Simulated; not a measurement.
# La3NiSi3: the cost of one run

Program: an electronic-structure code. Level of theory: DFT PBE, scalar-relativistic, plane waves, PAW. These are calculated values, not measurements.

16 further runs of the same task are left out: 5 that didn't finish, 11 set aside as unsound or not needed. Runs told in other sessions of the task aren't counted.

**1. Starting point**

Symmetry: Imm2, No. 44, orthorhombic system. The conventional cell has a = 4.098 Å, b = 4.402 Å, c = 18.320 Å, α = 90.00°, β = 90.00°, γ = 90.00°. La (site symmetry mm2) is surrounded by 7 Si at 3.13 to 3.36 Å. La (site symmetry mm2) has 2 Ni at 3.06 Å and 5 Si at 3.13 to 3.33 Å in its first shell of neighbours. La (site symmetry mm2) has 8 Si at 3.20 to 3.35 Å and 4 Ni at 3.23 Å in its first shell of neighbours. Around Ni (site symmetry mm2) lie 3 Si at 2.29 to 2.39 Å. Si (site symmetry mm2) has 2 Ni at 2.39 Å and 7 La at 3.13 to 3.36 Å in its first shell of neighbours. Si (site symmetry mm2) is surrounded by 2 Si at 2.49 Å and 7 La at 3.13 to 3.35 Å. Around Si (site symmetry mm2) lie 1 Ni at 2.29 Å and 2 Si at 2.49 Å and 6 La at 3.17 to 3.20 Å.

As a file:

```
La Ni Si
1.0
    -2.04897    2.20108    9.16004
     2.04897   -2.20108    9.16004
     2.04897    2.20108   -9.16004
La Ni Si
3 1 3
Direct
  0.81619 0.31619 0.50000
  0.18122 0.68122 0.50000
  0.00081 0.00081 0.00000
  0.56551 0.56551 0.00000
  0.63288 0.13288 0.50000
  0.36302 0.86302 0.50000
  0.44037 0.44037 0.00000
```

Starting moments: Ni 0.80 μB.

**2. The first run (PBE, 6×6×6 mesh)**

Input file input.yaml:

```yaml
crystal:
  lattice:
    - [-2.04896759, 2.20108429, 9.16004497]
    - [2.04896759, -2.20108429, 9.16004497]
    - [2.04896759, 2.20108429, -9.16004497]
  atoms:
    - { symbol: La, position: [0.816193, 0.316193, 0.5] }
    - { symbol: La, position: [0.18122, 0.68122, 0.5] }
    - { symbol: La, position: [0.000811, 0.000811, 0.0] }
    - { symbol: Ni, position: [0.56551, 0.56551, 0.0], spin: 0.8 }
    - { symbol: Si, position: [0.632879, 0.132879, 0.5] }
    - { symbol: Si, position: [0.363018, 0.863018, 0.5] }
    - { symbol: Si, position: [0.440368, 0.440368, 0.0] }
basis:
  ecutwfc: 420
kpoints:
  mp_grid: { grid: [6, 6, 6] }
hamiltonian:
  xc: pbe
scf:
  occupations: { method: gaussian, width: 0.1 }
  lower_state_search: "off"
output:
  forces: true
  stress: true
  eigenvalues: true
  populations: true
magnetization:
  spin_polarized: true
```

The run is started by

```
$ dft run input.yaml --threads 8 --pin off --max-ram 14336MiB --backend cpu --events-out ev --progress --plain --runs-dir out
```

**Question.** How long does this run take on 8 threads of Arm Neoverse V2, shared host, and how much memory does it need?

About 33 s, with a peak of 0.9 GiB.
